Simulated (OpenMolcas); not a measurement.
# A workflow on N

Wanted: a series of 9 runs (ROHF/def2-SVP, CASSCF(5,4)/def2-SVP, CASPT2(5,4)/def2-SVP, CASPT2[IPEA 0](5,4)/def2-SVP, SC-NEVPT2(5,4)/def2-SVP, PC-NEVPT2(5,4)/def2-SVP, MC-PDFT[tPBE](5,4)/def2-SVP, MC-PDFT[ftPBE](5,4)/def2-SVP, and more) of N. 

The calculation is run with OpenMolcas 26.06.

70 further runs of the same task are left out: 70 set aside as unsound or not needed.

**1. The energy at ROHF/def2-SVP (run 1)**

step1.input reads:

```
&GATEWAY
BasLib = $CurrDir
Coord
1
bohr
N      0.00000000     0.00000000     0.00000000
Basis = def2-SVP
Group = NoSym
&SEWARD
&SCF
UHF
Spin = 4
PrOrbitals = 1 1
&RASSCF
FileOrb = $Project.UnaOrb
Spin = 4
Nactel = 3 0 0
Inactive = 2
Ras2 = 3
OutOrbitals = Canonical
OrbListing = Nothing
```

The basis set def2-SVP is read from a file made from the Basis Set Exchange's data (not shown).

On the command line:

```console
$ export MOLCAS_MEM=1860
$ pymolcas step1.input > step1.log
```

What it wrote:

```text
--- Start Module: gateway ---
[...]
--- Stop Module: gateway /rc=_RC_ALL_IS_WELL_ ---
[...]
      Basis functions           14
[...]
--- Start Module: scf ---
[...]
       Convergence after   9 Iterations
[...]
::    Total SCF energy                                -54.3365330037
[...]
      Total spin, S                                     1.5016960869
[...]
--- Stop Module: scf /rc=_RC_ALL_IS_WELL_ ---
--- Start Module: rasscf ---
[...]
      Number of active orbitals                  3
[...]
      Spin quantum number                      1.5
[...]
      Active orbitals                            3
[...]
      Number of CSFs                             1
[...]
      Number of root(s) required                 1
[...]
      Convergence after  6 iterations
[...]
      printout of CI-coefficients larger than  0.05 for root  1
      energy=     -54.332925
      conf/sym  111     Coeff  Weight
             1  uuu   1.00000 1.00000
      Natural orbitals and occupation numbers for root  1
      sym 1:   1.000000   1.000000   1.000000
      ************************************************************************************************************************
      *                                                    Final results                                                     *
[...]
::    RASSCF root number  1 Total energy:    -54.33292502
[...]
      Total electronic charge=    7.000000
      Total            charge=   -0.000000
[...]
      Dipole Moment (debye):
      Origin of the operator (angstrom)=    0.0000    0.0000    0.0000
                   X= -2.8426E-18               Y= -5.8249E-17               Z= -1.6071E-16           Total=  1.7097E-16
      Quadrupole Moment (debye*angstrom):
[...]
--- Stop Module: rasscf /rc=_RC_ALL_IS_WELL_ ---
[...]
```

Wall time 1.3 s (1 thread of Intel Xeon 6975P-C (Granite Rapids), shared host); peak memory 0.37 GiB.

**2. The N atom: the energy at CASSCF(5,4)/def2-SVP (run 2)**

step2.input reads:

```
&GATEWAY
  BasLib = $CurrDir
  Coord
  1
  bohr
  N      0.00000000     0.00000000     0.00000000
  Basis = def2-SVP
  Group = NoSym

&SEWARD

&RASSCF
  FileOrb = $CurrDir/step1.RasOrb
  Spin = 4
  Nactel = 5 0 0
  Inactive = 1
  Ras2 = 4
  OrbListing = Nothing
```

The basis set def2-SVP is read from a file made from the Basis Set Exchange's data (not shown).

Run the same way, it converges to -54.33293 Eh (log not shown).

Runs 3 to 8 aren't shown in full; the table further down has their settings and results.

**3. The N atom: the energy at MRCI(5,4)/def2-SVP (run 9)**

step9.inp reads:

```
* N MRCI
>>> EXPORT MOLCAS_PRINT=2

&GATEWAY
 BASLIB = $CurrDir
 COORD
 1
 bohr
 N      0.00000000     0.00000000     0.00000000
 BASIS = def2-SVP
 GROUP = NoSym

&SEWARD

&RASSCF
 FILEORB = $CurrDir/step2.RasOrb
 SPIN = 4
 NACTEL = 5 0 0
 INACTIVE = 1
 RAS2 = 4
 ORBLISTING = Nothing

&MOTRA
 LUMORB
 FROZEN = 1

&GUGA
 ELECTRONS = 5
 SPIN = 4
 INACTIVE = 0
 ACTIVE = 4
 CIALL = 1

&MRCI
 SDCI
```

The basis set def2-SVP is read from a file made from the Basis Set Exchange's data (not shown).

Run the same way, it converges to -54.42032 Eh (log not shown).

**4. All runs side by side**

| run | level | active rule | inactive | energy (Eh) | dipole moment (D) of the reference | wall time |
| --- | --- | --- | --- | --- | --- | --- |
| 1 | ROHF/def2-SVP | – | – | -54.332925 | 0.00 | 1.3 s |
| 2 | CASSCF(5,4)/def2-SVP | full valence | 1 | -54.332925 | 0.00 | 1.2 s |
| 3 | CASPT2(5,4)/def2-SVP | full valence | 1 | -54.409069 | 0.00 | 1.2 s |
| 4 | CASPT2[IPEA 0](5,4)/def2-SVP | full valence | 1 | -54.414805 | 0.00 | 1.2 s |
| 5 | SC-NEVPT2(5,4)/def2-SVP | full valence | 1 | -54.403808 | 0.00 | 1.4 s |
| 6 | PC-NEVPT2(5,4)/def2-SVP | full valence | 1 | -54.403895 | 0.00 | 1.3 s |
| 7 | MC-PDFT[tPBE](5,4)/def2-SVP | full valence | 1 | -54.465379 | 0.00 | 1.4 s |
| 8 | MC-PDFT[ftPBE](5,4)/def2-SVP | full valence | 1 | -54.477701 | 0.00 | 1.3 s |
| 9 | MRCI(5,4)/def2-SVP | full valence | 1 | -54.420317 | 0.00 | 1.2 s |

**5. What came out**

| quantity | value |
| --- | --- |
| N atom, run 9: total energy | -54.42032 Eh |
| N atom, run 9: dipole moment (CASSCF density) | 0.00 D |

Below the ROHF energy at the same shape and in the same basis (def2-SVP): CASSCF(5,4) +0.0 mEh; CASPT2(5,4) -76.1 mEh; CASPT2[IPEA 0](5,4) -81.9 mEh; SC-NEVPT2(5,4) -70.9 mEh; PC-NEVPT2(5,4) -71.0 mEh; MRCI(5,4) -87.4 mEh. Active-space methods hold only the correlation inside their space unless a perturbation or CI step follows. All runs together took 12 s, the longest 1.4 s.
